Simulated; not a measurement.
# TiO2 (titanium dioxide): B3LYP/6-31G(d) (spherical functions)

Aim: the vertical ionisation energy of TiO2 (titanium dioxide) at B3LYP/6-31G* (spherical functions), from 2 runs. 

Program for the calculation: unnamed code.

### Step 1. The molecule

The species is TiO2 (3 atoms), meant as a singlet with charge 0. As SMILES, `[O]=[Ti]=[O]`. The coordinates come from a PBE0-D4/def2-TZVP relaxation.

Bond lengths: O1–Ti2 1.628 Å, Ti2–O3 1.628 Å. Angles: O1–Ti2–O3 111.8°.

### Step 2. The energy at B3LYP/6-31G(d) (spherical functions)

Contents of run.yaml:

```yaml
crystal:
  periodic: [false, false, false]
  atoms:
    - {symbol: O, position_ang: [0.921000, 0.928800, 0.444600]}
    - {symbol: Ti, position_ang: [0.135000, -0.492000, 0.331600]}
    - {symbol: O, position_ang: [-1.056100, -0.436800, -0.776200]}
basis:
  gaussian:
    orbitals: 6-31G_st_-spherical.json
magnetization:
  spin_polarized: false
hamiltonian:
  xc: {name: B3LYP}
accuracy: high
output: {orbitals: {seedname: orbitals}}
```

The basis set 6-31G* is read from a file made from the Basis Set Exchange's data (not shown).

Command:

```sh
$ dft run run.yaml --threads 1 --pin off --max-ram 3480MiB --events-out events.jsonl --progress --plain --runs-dir runs
```

The program printed:

```text
Warning: RAYON_NUM_THREADS=1 ignored (pool sized by the plan → 1); use --threads N
Functional definition: B3LYP
  name "B3LYP"
  parameter a0 = 0.2
  parameter ax = 0.72
  parameter ac = 0.81
  exchange = (1 - a0 - ax)*slater_x + ax*b88_x + a0*exact_x
  correlation = (1 - ac)*vwn_rpa_c + ac*lyp_c
1288 factors; integrals over basis functions are off by at most 4.1e-9 eV
mean field evaluation 1: about -27185.6313 eV, gradient 1.1e2 eV
mean field evaluation 2: about -26632.1362 eV, gradient 4.6e2 eV
mean field evaluation 4: about -27205.6214 eV, gradient 4.1e1 eV
mean field evaluation 8: about -27208.4101 eV, gradient 8.6e-1 eV
mean field evaluation 16: about -27208.4675 eV, gradient 2.2e-4 eV
mean field -27208.46749627 eV, -999.8927379264 hartree, gradient 9.1e-8 eV, S^2 0.000000; 0 other end points of the search recorded, 0 dependent functions left out
reference -27208.46752622 eV, -999.8927390268 hartree; 19, 19 occupied and 43, 43 virtual orbitals, 1288 factors
Total energy: -27208.46752622 eV, -999.8927390268 hartree
```

Wall time 4.5 s (1 thread of Arm Neoverse V2, shared host); peak memory 0.18 GiB.

### Step 3. The doublet cation

Contents of input.yaml:

```yaml
crystal:
  periodic: [false, false, false]
  atoms:
    - {symbol: O, position_ang: [0.921000, 0.928800, 0.444600]}
    - {symbol: Ti, position_ang: [0.135000, -0.492000, 0.331600]}
    - {symbol: O, position_ang: [-1.056100, -0.436800, -0.776200]}
basis:
  gaussian: {orbitals: 6-31G_st_-spherical.json}
total_charge: 1
hamiltonian: {xc: {name: B3LYP}}
accuracy: high
output: {orbitals: {seedname: orbitals}}
magnetization: {spin_polarized: true, initial_magnetization: 1}
```

The basis set 6-31G* is read from a file made from the Basis Set Exchange's data (not shown).

Command:

```sh
$ dft run input.yaml --threads 1 --pin off --max-ram 3480MiB --events-out events.jsonl --progress --plain --runs-dir runs
```

The program printed:

```text
Warning: RAYON_NUM_THREADS=1 ignored (pool sized by the plan → 1); use --threads N
[... 7 set-up lines as earlier in the session ...]
1286 factors; integrals over basis functions are off by at most 4.1e-9 eV
mean field evaluation 1: about -27169.6712 eV, gradient 8.4e1 eV
mean field evaluation 2: about -26608.1512 eV, gradient 3.3e2 eV
mean field evaluation 4: about -27194.3255 eV, gradient 3.8e1 eV
mean field evaluation 8: about -27198.9867 eV, gradient 3.6e-1 eV
mean field evaluation 16: about -27199.0345 eV, gradient 3.0e-3 eV
mean field evaluation 32: about -27199.0345 eV, gradient 6.5e-7 eV
mean field -27199.03454732 eV, -999.5460834462 hartree, gradient 8.2e-8 eV, S^2 0.803850; 2 other end points of the search recorded, 0 dependent functions left out
reference -27199.03458313 eV, -999.5460847621 hartree; 19, 18 occupied and 43, 44 virtual orbitals, 1286 factors
Total energy: -27199.03458313 eV, -999.5460847621 hartree
```

Wall time 9.3 s (1 thread of Arm Neoverse V2, shared host); peak memory 0.26 GiB.

### Step 4. What came out

At B3LYP/6-31G* (spherical functions):

| quantity | value |
| --- | --- |
| singlet TiO2: total energy | -999.89274 Eh |
| singlet TiO2: HOMO energy | -6.50 eV |
| singlet TiO2: LUMO energy | -3.00 eV |
| singlet TiO2: HOMO–LUMO gap | 3.50 eV |
| doublet cation: total energy | -999.54608 Eh |
| doublet cation: HOMO energy (highest over α and β) | -16.03 eV |
| doublet cation: LUMO energy (lowest over α and β) | -12.40 eV |
| doublet cation: ⟨S²⟩ | 0.804 |
| vertical ionisation energy (to the doublet cation) | 9.433 eV |

What this shows: Removing an electron at fixed nuclei costs 9.43 eV (910 kJ/mol). −ε(HOMO) before ionisation, 6.50 eV, is 2.94 eV below this ionisation energy.
